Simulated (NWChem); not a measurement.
Basis-set convergence for C₂H₂ClF

```xyz
6

C      1.6448    -0.1541     0.0000
C      0.3271    -0.3124     0.0000
F     -0.2545    -1.4959     0.0000
Cl    -0.8182     0.9680     0.0000
H      2.0832     0.8418     0.0000
H      2.2857    -1.0366     0.0000
```
Charge 0, spin multiplicity 1.

Everything below was run with NWChem. The geometry was optimised at PBE0/def2-SVP, a minimum by its harmonic frequencies.

Quantity: dipole moment at the level PBE.

The Pople sets run with spherical d functions. The structure started from a generated list of species.

Costs are rough ratios of processor time within this set of runs, SCF included, with 6-31G* as 1.

Q: In aug-cc-pVTZ the value is 1.14 D. Among 6-31G*, def2-SVP, pcseg-1, cc-pVDZ, aug-pcseg-1, def2-TZVP, def2-TZVPP, def2-TZVPD, which is the smallest basis within 0.05 D of it?

A: pcseg-1, with 70 functions against 234 and about 0.9 % of the time (also within reach: aug-pcseg-1, def2-TZVPD). aug-cc-pVTZ isn't the basis-set limit itself, and a small set can land close by cancellation.

| basis | functions | dipole moment (D) | relative cost |
|---|---|---|---|
| 6-31G* | 64 | 1.07 | 1 |
| def2-SVP | 70 | 0.92 | under 3 |
| pcseg-1 | 70 | 1.16 | under 3 |
| cc-pVDZ | 70 | 0.95 | under 3 |
| aug-pcseg-1 | 114 | 1.16 | 3 |
| def2-TZVP | 142 | 1.05 | 4 |
| def2-TZVPP | 163 | 1.05 | 7 |
| def2-TZVPD | 178 | 1.14 | 20 |
| aug-cc-pVTZ | 234 | 1.14 | 100 |
